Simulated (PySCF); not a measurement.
# AlFH7NSi2: runs on many settings

Which settings matter for AlFH7NSi2 (`[F][AlH][N]([SiH3])[SiH3]`), and how do bad ones show?

Computed with PySCF 2.14.0, with density-fitted response routines of our own, on a single molecule, in the gas phase or a continuum. Atoms are numbered from 0 throughout.

## (1) Starting geometry

12 atoms, charge 0, multiplicity 1; geometry from: GFN2-xTB.

Bonds of the start (Å): F0–Al1 1.65, Al1–N2 1.81, N2–Si3 1.75, N2–Si4 1.75, Al1–H5 1.51, Si3–H6 1.46, Si3–H7 1.47, Si3–H8 1.47, Si4–H9 1.47, Si4–H10 1.47, Si4–H11 1.47.

## (2) Shielding tensors: PBE0/pcSseg-1

What the job is given:

```
{"job": {"kind": "nmr", "xc": "PBE0", "basis": "pcSseg-1"}, "charge": 0, "multiplicity": 1}
F      0.313892     3.161743     0.201249
Al    -0.557116     1.815886    -0.181609
N      0.016253     0.114451     0.041222
Si    -1.239536    -1.098645     0.106737
Si     1.698407    -0.368472     0.053221
H     -1.911904     2.086978    -0.797443
H     -0.916677    -2.046332     1.175856
H     -1.325328    -1.804575    -1.175529
H     -2.485028    -0.375767     0.399350
H      2.489249     0.862267    -0.042736
H      1.974159    -1.103257     1.292634
H      1.944827    -1.244962    -1.098978
```

With the program's defaults for keys left out, this is: GIAO PBE0/pcSseg-1 NMR shielding, non-relativistic, gas phase.

Started as:

```console
$ OMP_NUM_THREADS=1 python probes_run.py task.json out
```

The driver reads the jobs from task.json and runs them one after another.

Standard output:

```text
coarse grid: 11360 points
cycle   1  E = -979.6458647028  dE =  7.087e-02  |g| = 7.609e-01  |ddm| = 3.139e+00
cycle   2  E = -979.4672528591  dE =  1.786e-01  |g| = 1.250e+00  |ddm| = 1.363e+00
cycle   3  E = -979.7508396245  dE = -2.836e-01  |g| = 5.010e-02  |ddm| = 9.289e-01
cycle   4  E = -979.7512190067  dE = -3.794e-04  |g| = 3.416e-02  |ddm| = 8.594e-02
cycle   5  E = -979.7514461349  dE = -2.271e-04  |g| = 1.249e-02  |ddm| = 3.355e-02
cycle   6  E = -979.7514720914  dE = -2.596e-05  |g| = 7.369e-04  |ddm| = 7.772e-03
cycle   7  E = -979.7514722408  dE = -1.493e-07  |g| = 2.639e-04  |ddm| = 1.327e-03
final grid: 95944 points
cycle   8  E = -979.7821183844  dE = -1.368e-05  |g| = 4.646e-03  |ddm| = 1.152e-02
cycle   9  E = -979.7821091682  dE =  9.216e-06  |g| = 7.961e-03  |ddm| = 9.089e-03
cycle  10  E = -979.7821229089  dE = -1.374e-05  |g| = 2.898e-04  |ddm| = 5.874e-03
cycle  11  E = -979.7821229181  dE = -9.198e-09  |g| = 1.261e-04  |ddm| = 2.341e-04
cycle  12  E = -979.7821229203  dE = -2.180e-09  |g| = 3.367e-05  |ddm| = 8.483e-05
cycle  13  E = -979.7821229205  dE = -1.626e-10  |g| = 4.885e-06  |ddm| = 2.428e-05
converged SCF energy = -979.7821229205

GIAO shielding tensors (ppm)
atom      isotropic    diamagn.    paramagn.     s11        s22        s33       span
  0 F      325.482     469.649    -144.167    226.137    329.345    420.964    194.827
  1 Al     426.300     795.226    -368.926    375.198    408.348    495.353    120.154
  2 N      245.389     329.332     -83.943    175.197    273.067    287.903    112.706
  3 Si     403.867     879.722    -475.854    353.320    392.769    465.513    112.194
  4 Si     403.774     879.532    -475.758    357.737    383.964    469.622    111.885
  5 H       27.473      29.611      -2.137     23.189     25.854     33.376     10.187
  6 H       26.912      29.266      -2.355     23.632     25.136     31.967      8.336
  7 H       26.900      29.246      -2.346     23.161     24.821     32.717      9.556
  8 H       26.694      29.741      -3.047     22.927     25.818     31.336      8.408
  9 H       26.598      29.286      -2.689     22.415     26.054     31.324      8.909
 10 H       26.849      29.124      -2.275     23.353     24.910     32.283      8.930
 11 H       26.873      29.142      -2.269     23.416     24.875     32.328      8.912
```

Run time: 26 s. Hardware: 1 thread of Intel Xeon Platinum 8259CL at 2.50GHz, shared host; peak memory 0.71 GiB.

Shifts follow as δ = σ(reference) − σ, with reference shieldings (ppm) from runs at the same level and on the same kind of geometry: 1H TMS 31.72, 29Si TMS 349.2, 19F CFCl3 170.9, 15N NH3 267.7, 27Al AlH4- 490.0. The references are single molecules in the gas phase, so shifts against H2O, NH3, PH3, H3PO4 or CFCl3 are not on the usual liquid scales and can be off by tens of ppm. Shifts against hydride references such as AlH4− lie on their own scale. Atoms listed in one row are averaged.

```csv
atoms,environment,σ (ppm),δ (ppm)
"H6, H7, H8, H9, H10, H11",hydrogen on a silicon bonded to N,26.80,4.91
H5,"hydrogen on an aluminium bonded to F, N",27.47,4.24
F0,fluorine bonded to Al,325.5,-154.5
Al1,"aluminium bonded to F, N, H",426.3,63.7
N2,"nitrogen bonded to Al, 2 Si",245.4,22.3
"Si3, Si4","silicon bonded to N, 3 H",403.8,-54.7
```

Charges from the same density, by scheme (e):

```csv
atoms,Mulliken,IAO,Hirshfeld,ESP fit
F0,-0.51,-0.56,-0.30,-0.48
Al1,1.16,1.15,0.63,1.16
N2,-1.15,-1.07,-0.40,-0.70
"Si3, Si4",0.65,0.74,0.34,0.45
```

Mayer bond orders: F0–Al1 0.88, Al1–N2 0.86, N2–Si3 0.89, N2–Si4 0.89.

The fields below are evaluated on a grid from the run's orbitals.

Frontier orbitals at PBE0/pcSseg-1, with the share of their density that lies nearest to each atom:

```csv
orbital,energy (eV),lies on
HOMO,-7.87,"N2 58 %; H7, H10, H11 about 8 % each"
LUMO,-0.68,Al1 37 %; H5 15 %; F0 13 %
```

ELF in a plane through or near 5 of the atoms.

Ten even steps from '0' (0.00) to '9' (1.00):
```
0000000000000000000000000000
0000000000000000000000000000
0000000000000000110000000000
0000000000000025554200000000
0000000488500158886400000000
0000027999940047886300000000
0000038999970012110148860000
0000014999941221754299994000
0000001213125783141699995000
0000012147648218712699971000
0000013420067667510000000000
0000001232113641158982000000
0000000000001164749999600000
0000000000034413159999500000
0000000000024542123452000000
0000000000001111000000000000
0000000000000000000000000000
0000000000000000000000000000
0000000000000000000000000000
0000000000000000000000000000
```
The map spans 10.6 Å across and 11.1 Å up, centred on the molecule. Atoms in the plane (x, y in Å): Al1 (1.3, 1.4), N2 (0.0, 0.1), Si3 (0.6, -1.5), Si4 (-1.7, 0.4), H9 (-1.8, 1.9).

log10 of the density (e/Å³) in the same plane.

Ten even steps from ' ' (-4.0) to '@' (2.0):
```
                                                        
                              ......                    
                          ..::--------::..              
            ............::--==++++++====--..            
        ....::--------::--==++**####**++--::....        
        ..::--==++++====--==++**####**++==--::::..      
      ..::--==++******++====++++****++++++====--::..    
      ..::--==++******++++++++**%%@@##****++++==::....  
      ..::====++**##**************##******++++==--....  
    ..::--==++++##@@%%****####****++++++++====--::....  
    ..::--====++****++****####****++======----::....    
      ..::--====++++==++++********++++++==----::..      
      ....::----------==++++%%@@%%******++==--::..      
          ....::::::--==++++**##**++++++==----::..      
              ....::--====++++++++======--::::..        
                ....::----======------::::....          
                    ..::::::::::::::......              
                        ..........                      
                                                        
                                                        
```
The map spans 10.6 Å across and 11.1 Å up, centred on the molecule. Atoms in the plane (x, y in Å): Al1 (1.3, 1.4), N2 (0.0, 0.1), Si3 (0.6, -1.5), Si4 (-1.7, 0.4), H9 (-1.8, 1.9).

On the surface of density 0.002 e/bohr³ the electrostatic potential runs from -1.35 V near F0 to 3.18 V near Al1.

## (3) Ultraviolet spectrum: PBE0/def2-SVPD

Settings changed since step 2:

```diff
@@ -1,2 +1,2 @@
-{"job": {"kind": "nmr", "xc": "PBE0", "basis": "pcSseg-1"}, "charge": 0, "multiplicity": 1}
+{"job": {"kind": "uv", "xc": "PBE0", "basis": "def2-SVPD", "nstates": 6, "ntriplets": 2}, "charge": 0, "multiplicity": 1}
 F      0.313892     3.161743     0.201249
```

With the program's defaults for keys left out, this is: TDDFT PBE0/def2-SVPD, vertical, gas phase, core orbitals frozen in the response.

Standard output:

```text
coarse grid: 11360 points
cycle   1  E = -979.2379470786  dE =  4.806e-02  |g| = 7.136e-01  |ddm| = 3.814e+00
cycle   2  E = -979.0553327158  dE =  1.826e-01  |g| = 1.200e+00  |ddm| = 1.757e+00
cycle   3  E = -979.3374228811  dE = -2.821e-01  |g| = 4.688e-02  |ddm| = 1.077e+00
cycle   4  E = -979.3378541691  dE = -4.313e-04  |g| = 3.214e-02  |ddm| = 1.478e-01
cycle   5  E = -979.3380871245  dE = -2.330e-04  |g| = 1.016e-02  |ddm| = 3.920e-02
cycle   6  E = -979.3381071189  dE = -1.999e-05  |g| = 7.337e-04  |ddm| = 9.674e-03
cycle   7  E = -979.3381072940  dE = -1.751e-07  |g| = 2.616e-04  |ddm| = 2.047e-03
final grid: 95944 points
cycle   8  E = -979.4587584674  dE = -8.434e-06  |g| = 4.577e-03  |ddm| = 4.195e-02
cycle   9  E = -979.4587482475  dE =  1.022e-05  |g| = 8.123e-03  |ddm| = 1.294e-02
cycle  10  E = -979.4587631686  dE = -1.492e-05  |g| = 1.548e-04  |ddm| = 8.309e-03
cycle  11  E = -979.4587631745  dE = -5.916e-09  |g| = 4.262e-05  |ddm| = 3.012e-04
cycle  12  E = -979.4587631750  dE = -4.493e-10  |g| = 2.267e-05  |ddm| = 9.119e-05
converged SCF energy = -979.4587631750

Static polarisability (au): isotropic 82.694, principal 71.050 87.321 89.711

Singlet excitations
state   eV       nm        f      main configurations
  1   5.8393    212.3   0.01505   H->L 0.66, H->L+1 0.33
  2   6.0453    205.1   0.04167   H->L+1 0.65, H->L 0.32
  3   6.9334    178.8   0.00965   H->L+2 0.91
  4   7.1368    173.7   0.00190   H->L+4 0.39, H->L+3 0.33, H-1->L 0.19
  5   7.1760    172.8   0.02920   H-1->L 0.48, H-1->L+1 0.22, H->L+4 0.16
  6   7.3920    167.7   0.02372   H-1->L+1 0.58, H-1->L 0.24

Triplet excitations (Tamm-Dancoff, eV): 5.4212 5.5908
```

It took 26 s on 1 thread of Intel Xeon Platinum 8259CL at 2.50GHz, shared host; peak memory 0.73 GiB.

Frontier orbitals and where they lie:

```csv
orbital,eV,atoms
HOMO−3,-9.82,"H5 19 %, Si4 16 %, Al1 15 %"
HOMO−2,-9.67,"Si3 30 %, H8 23 %, H6 13 %"
HOMO−1,-9.25,"N2 22 %, Al1 20 %, H5 20 %"
HOMO,-7.87,"N2 52 %, Si4 10 %, Si3 10 %"
LUMO,-0.77,"Al1 42 %, Si3 11 %, H5 10 %"
LUMO+1,-0.64,"Al1 46 %, Si4 11 %, N2 9 %"
LUMO+2,0.28,"Al1 32 %, Si3 16 %, Si4 11 %"
```

With each of the 6 states as a Gaussian band of 0.4 eV half-width at 1/e, the curve within the window shown has maxima at 207 nm (ε 2,200), 171 nm (ε 2,300) L/(mol cm). Beyond the last state computed it falls off for lack of states. The curve at chosen wavelengths:

(nm, ε (L/mol/cm)): (161, 793), (164, 1371), (167, 1920), (170, 2239), (173, 2226), (176, 1926), (179, 1483), (182, 1052), (185, 748), (188, 636), (191, 731), (194, 1003), (197, 1381), (200, 1765), (203, 2056), (206, 2183), (209, 2127), (212, 1917), (215, 1608), (218, 1264), (221, 936), (224, 657), (227, 439), (230, 281), (233, 172), (236, 101)

Leading natural transition orbitals of singlet state 2: the hole lies on N2 59 %; H7 10 %; H10, H11 about 7 % each; the particle on Al1 42 %; H5 22 %; F0 9 %.

Leading natural transition orbitals of singlet state 1: the hole lies on N2 60 %; H7 9 %; H10, H11 about 7 % each; the particle on Al1 20 %; N2 11 %; F0 9 %.

Further results of this job:

```csv
property,computed
dipole moment (D),1.48
polarisability (Å³),12.25
HOMO–LUMO gap (eV),7.11
−ε(HOMO) (eV),7.87
```

## (4) Excited states and response: PBE0/pcseg-1

Settings changed since step 3:

```diff
@@ -1,2 +1,2 @@
-{"job": {"kind": "uv", "xc": "PBE0", "basis": "def2-SVPD", "nstates": 6, "ntriplets": 2}, "charge": 0, "multiplicity": 1}
+{"job": {"kind": "uv", "xc": "PBE0", "basis": "pcseg-1", "nstates": 1, "ntriplets": 0, "tda": false, "max_iter": 2, "scf": {"level_shift": 0.9, "max_cycle": 76}}, "charge": 0, "multiplicity": 1}
 F      0.313892     3.161743     0.201249
```

With the program's defaults for keys left out, this is: TDDFT PBE0/pcseg-1, vertical, gas phase, core orbitals frozen in the response.

Standard output:

```text
final grid: 95944 points
cycle   1  E = -979.5382143155  dE =  1.825e-01  |g| = 8.567e-01  |ddm| = 3.194e+00
cycle   2  E = -979.7069225134  dE = -1.687e-01  |g| = 3.592e-01  |ddm| = 7.294e-01
cycle   3  E = -979.7391721985  dE = -3.225e-02  |g| = 1.404e-01  |ddm| = 2.699e-01
cycle   4  E = -979.7469654646  dE = -7.793e-03  |g| = 7.606e-02  |ddm| = 1.445e-01
cycle   5  E = -979.7497415435  dE = -2.776e-03  |g| = 4.462e-02  |ddm| = 9.374e-02
cycle   6  E = -979.7509032913  dE = -1.162e-03  |g| = 2.812e-02  |ddm| = 6.337e-02
cycle   7  E = -979.7514147282  dE = -5.114e-04  |g| = 1.883e-02  |ddm| = 4.371e-02
cycle   8  E = -979.7516558281  dE = -2.411e-04  |g| = 1.294e-02  |ddm| = 3.052e-02
cycle   9  E = -979.7517733498  dE = -1.175e-04  |g| = 9.124e-03  |ddm| = 2.109e-02
cycle  10  E = -979.7518326015  dE = -5.925e-05  |g| = 6.477e-03  |ddm| = 1.458e-02
[... 11 cycles left out ...]
cycle  22  E = -979.7518977124  dE = -5.179e-08  |g| = 2.466e-04  |ddm| = 2.995e-04
cycle  23  E = -979.7518977426  dE = -3.015e-08  |g| = 1.916e-04  |ddm| = 2.253e-04
cycle  24  E = -979.7518977602  dE = -1.768e-08  |g| = 1.489e-04  |ddm| = 1.700e-04
cycle  25  E = -979.7518977707  dE = -1.043e-08  |g| = 1.153e-04  |ddm| = 1.289e-04
cycle  26  E = -979.7518977768  dE = -6.145e-09  |g| = 8.934e-05  |ddm| = 9.791e-05
cycle  27  E = -979.7518977804  dE = -3.633e-09  |g| = 6.909e-05  |ddm| = 7.449e-05
cycle  28  E = -979.7518977826  dE = -2.140e-09  |g| = 5.338e-05  |ddm| = 5.683e-05
cycle  29  E = -979.7518977838  dE = -1.264e-09  |g| = 4.128e-05  |ddm| = 4.341e-05
cycle  30  E = -979.7518977846  dE = -7.508e-10  |g| = 3.188e-05  |ddm| = 3.324e-05
cycle  31  E = -979.7518977851  dE = -4.520e-10  |g| = 2.464e-05  |ddm| = 2.550e-05
level shift removed, Fock matrix diagonalised once more
converged SCF energy = -979.7518977851

Static polarisability (au): isotropic 70.039, principal 60.452 71.248 78.419

Singlet excitations
state   eV       nm        f      main configurations
  1   5.8998    210.1   0.01525   H->L+1 0.58, H->L 0.41
```

It took 15 s on 1 thread of Intel Xeon Platinum 8259CL at 2.50GHz, shared host; peak memory 0.6 GiB.

**What went wrong.** The SCF converged, but the response equations did not within 2 iterations. Cure: allow more iterations. Numbers from the part that failed are no properties of the molecule.

## (5) Indirect couplings: LDA/IGLO-II

Settings changed since step 4:

```diff
@@ -1,2 +1,2 @@
-{"job": {"kind": "uv", "xc": "PBE0", "basis": "pcseg-1", "nstates": 1, "ntriplets": 0, "tda": false, "max_iter": 2, "scf": {"level_shift": 0.9, "max_cycle": 76}}, "charge": 0, "multiplicity": 1}
+{"job": {"kind": "j", "xc": "LDA", "basis": "IGLO-II"}, "charge": 0, "multiplicity": 1}
 F      0.313892     3.161743     0.201249
```

Method: LDA/IGLO-II indirect spin-spin coupling, non-relativistic, gas phase.

Standard output:

```text
coarse grid: 11360 points
cycle   1  E = -975.7044205639  dE =  7.094e-02  |g| = 9.371e-01  |ddm| = 2.700e+00
cycle   2  E = -974.9363107506  dE =  7.681e-01  |g| = 2.152e+00  |ddm| = 1.936e+00
cycle   3  E = -975.8457902090  dE = -9.095e-01  |g| = 1.850e-01  |ddm| = 1.592e+00
cycle   4  E = -975.8516954209  dE = -5.905e-03  |g| = 8.915e-02  |ddm| = 2.105e-01
cycle   5  E = -975.8527894673  dE = -1.094e-03  |g| = 6.048e-02  |ddm| = 9.050e-02
cycle   6  E = -975.8534151050  dE = -6.256e-04  |g| = 5.221e-03  |ddm| = 3.170e-02
cycle   7  E = -975.8534225102  dE = -7.405e-06  |g| = 1.377e-03  |ddm| = 6.677e-03
final grid: 95944 points
cycle   8  E = -975.8885428726  dE = -2.412e-05  |g| = 4.855e-03  |ddm| = 1.137e-02
cycle   9  E = -975.8885373728  dE =  5.500e-06  |g| = 7.409e-03  |ddm| = 6.018e-03
cycle  10  E = -975.8885448375  dE = -7.465e-06  |g| = 2.069e-03  |ddm| = 4.471e-03
cycle  11  E = -975.8885454517  dE = -6.142e-07  |g| = 4.535e-04  |ddm| = 1.373e-03
cycle  12  E = -975.8885454918  dE = -4.014e-08  |g| = 2.422e-04  |ddm| = 4.644e-04
cycle  13  E = -975.8885455029  dE = -1.106e-08  |g| = 4.083e-05  |ddm| = 1.479e-04
cycle  14  E = -975.8885455033  dE = -4.072e-10  |g| = 4.668e-06  |ddm| = 3.842e-05
converged SCF energy = -975.8885455033

Indirect spin-spin couplings (Hz)
  i      j    bonds     total        FC       PSO       DSO        SD
  0 F    1 Al   1   -490.393  -372.288  -122.330     0.232     3.994
  0 F    2 N    2      9.625     4.988     4.960     0.071    -0.395
  0 F    3 Si   3     -0.992    -1.282     0.024     0.233     0.033
  0 F    4 Si   3     -0.186    -0.455     0.069     0.040     0.159
  0 F    5 H    2     77.042    79.165    -0.528    -1.546    -0.050
  0 F    6 H    4      1.423     1.683     0.716    -0.976    -0.000
  0 F    7 H    4      1.325     1.676     0.830    -1.101    -0.080
  0 F    8 H    4      2.038     2.412     0.640    -0.855    -0.160
  0 F    9 H    4      1.745     1.622    -0.717     0.893    -0.053
  0 F   10 H    4      0.507     0.887     0.322    -0.653    -0.049
  0 F   11 H    4     -0.344    -0.038     0.617    -0.893    -0.030
  1 Al   2 N    1    -19.943   -23.976     4.327    -0.078    -0.216
  1 Al   3 Si   2     -9.003    -8.872    -0.218     0.000     0.088
  1 Al   4 Si   2     -1.460    -1.225    -0.417     0.012     0.169
  1 Al   5 H    1    371.841   373.210    -1.830     0.460         -
  1 Al   6 H    3     11.143    11.185     0.262    -0.304         -
  1 Al   7 H    3      0.738     0.860     0.043    -0.165         -
  1 Al   8 H    3      6.535     6.662    -0.351     0.224         -
  1 Al   9 H    3      1.622     1.734    -0.233     0.121         -
  1 Al  10 H    3      1.655     1.661     0.259    -0.266         -
  1 Al  11 H    3      3.875     3.868     0.232    -0.225         -
  2 N    3 Si   1     -3.181    -1.354    -2.299     0.052     0.419
  2 N    4 Si   1     -2.939    -1.233    -2.190     0.052     0.432
  2 N    5 H    2    -14.393   -14.502     0.036     0.070     0.003
  2 N    6 H    2     -2.803    -2.801    -0.053     0.042     0.008
  2 N    7 H    2     -2.278    -2.271    -0.062     0.052     0.003
  2 N    8 H    2     -3.812    -3.868     0.021     0.023     0.013
  2 N    9 H    2     -4.409    -4.450     0.008     0.019     0.014
  2 N   10 H    2     -2.423    -2.413    -0.052     0.042    -0.000
  2 N   11 H    2     -2.348    -2.342    -0.055     0.041     0.009
  3 Si   4 Si   2      0.921     0.998     0.042    -0.014    -0.105
  3 Si   5 H    3     -2.445    -2.508     0.034    -0.022     0.050
  3 Si   6 H    1   -166.311  -166.689     0.966    -0.264    -0.324
  3 Si   7 H    1   -166.503  -166.902     0.989    -0.259    -0.332
  3 Si   8 H    1   -157.806  -158.079     0.836    -0.277    -0.285
  3 Si   9 H    3    -11.172   -11.191    -0.238     0.309    -0.053
  3 Si  10 H    3     -1.183    -1.256     0.009     0.028     0.036
  3 Si  11 H    3     -1.488    -1.564     0.027     0.020     0.029
  4 Si   5 H    3     -1.151    -1.155    -0.229     0.262    -0.029
  4 Si   6 H    3     -3.362    -3.428     0.040    -0.013     0.038
  4 Si   7 H    3      0.066    -0.004    -0.029     0.072     0.028
  4 Si   8 H    3    -10.330   -10.353    -0.233     0.306    -0.050
  4 Si   9 H    1   -164.671  -165.006     0.918    -0.274    -0.309
  4 Si  10 H    1   -166.751  -167.152     0.985    -0.258    -0.326
  4 Si  11 H    1   -161.389  -161.762     0.946    -0.259    -0.315
  5 H    6 H    4     -0.884    -0.583     0.941    -1.243         -
  5 H    7 H    4     -0.352    -0.291     0.103    -0.164         -
  5 H    8 H    4      0.170    -0.157    -1.120     1.447         -
  5 H    9 H    4     -0.374    -0.099     0.906    -1.181         -
  5 H   10 H    4      0.261     0.544     1.025    -1.307         -
  5 H   11 H    4     -0.239    -0.036     0.700    -0.902         -
  6 H    7 H    2      9.759    10.302     1.429    -1.972         -
  6 H    8 H    2      3.693     4.260     1.448    -2.014         -
  6 H    9 H    4     -0.533    -0.210     1.023    -1.345         -
  7 H    8 H    2      6.666     7.230     1.463    -2.026         -
  7 H    9 H    4     -0.616    -0.324     0.945    -1.237         -
  8 H    9 H    4      1.690     1.963     1.035    -1.308         -
  8 H   10 H    4     -0.418    -0.149     0.852    -1.121         -
  8 H   11 H    4     -0.770    -0.438     1.081    -1.413         -
  9 H   10 H    2      5.884     6.468     1.502    -2.086         -
  9 H   11 H    2      5.609     6.173     1.445    -2.009         -
 10 H   11 H    2      9.140     9.671     1.392    -1.922         -
```

It took 20 s on 1 thread of Intel Xeon Platinum 8259CL at 2.50GHz, shared host; peak memory 0.6 GiB.

A choice of the couplings up to four bonds, sorted by the number of bonds, with means over like pairs; isotopes 27Al, 19F, 1H, 15N, 29Si:

```csv
pair,bonds,J (Hz),Fermi contact (Hz)
F0–Al1,1,-490.4,-372.3
Al1–H5,1,371.8,373.2
Si3–H6,1,-163.9,-164.3
Al1–N2,1,-19.9,-24.0
N2–Si3,1,-3.1,-1.3
F0–H5,2,77.0,79.2
N2–H5,2,-14.4,-14.5
F0–N2,2,9.6,5.0
H6–H7,2,6.8,7.4
Al1–Si3,2,-5.2,-5.0
N2–H6,2,-3.0,-3.0
Si3–H9,3,-4.6,-4.6
Al1–H6,3,4.3,4.3
Si3–H5,3,-1.8,-1.8
F0–H6,4,1.1,1.4
```

The spin-dipole term was solved for some atoms only; pairs without it lack that part.

The response was solved for the nuclei of F, H, N, Si alone, so couplings that need other nuclei can be missing.

Quadrupole couplings from the field gradients of the same density:

```csv
atom,isotope,eQq/h (MHz),η
Al1,27Al,36.9,0.25
N2,14N,-1.750,0.50
```

Shifts (PBE0/pcSseg-1, unscaled) and these couplings together give the proton spectrum at 500 MHz below. Couplings to quadrupolar nuclei are left out.

1H NMR δ 4.91 (d, J = 1.1 Hz, 6H), 4.24 (br, 1H).

(Part 1 of 2 ends here.)
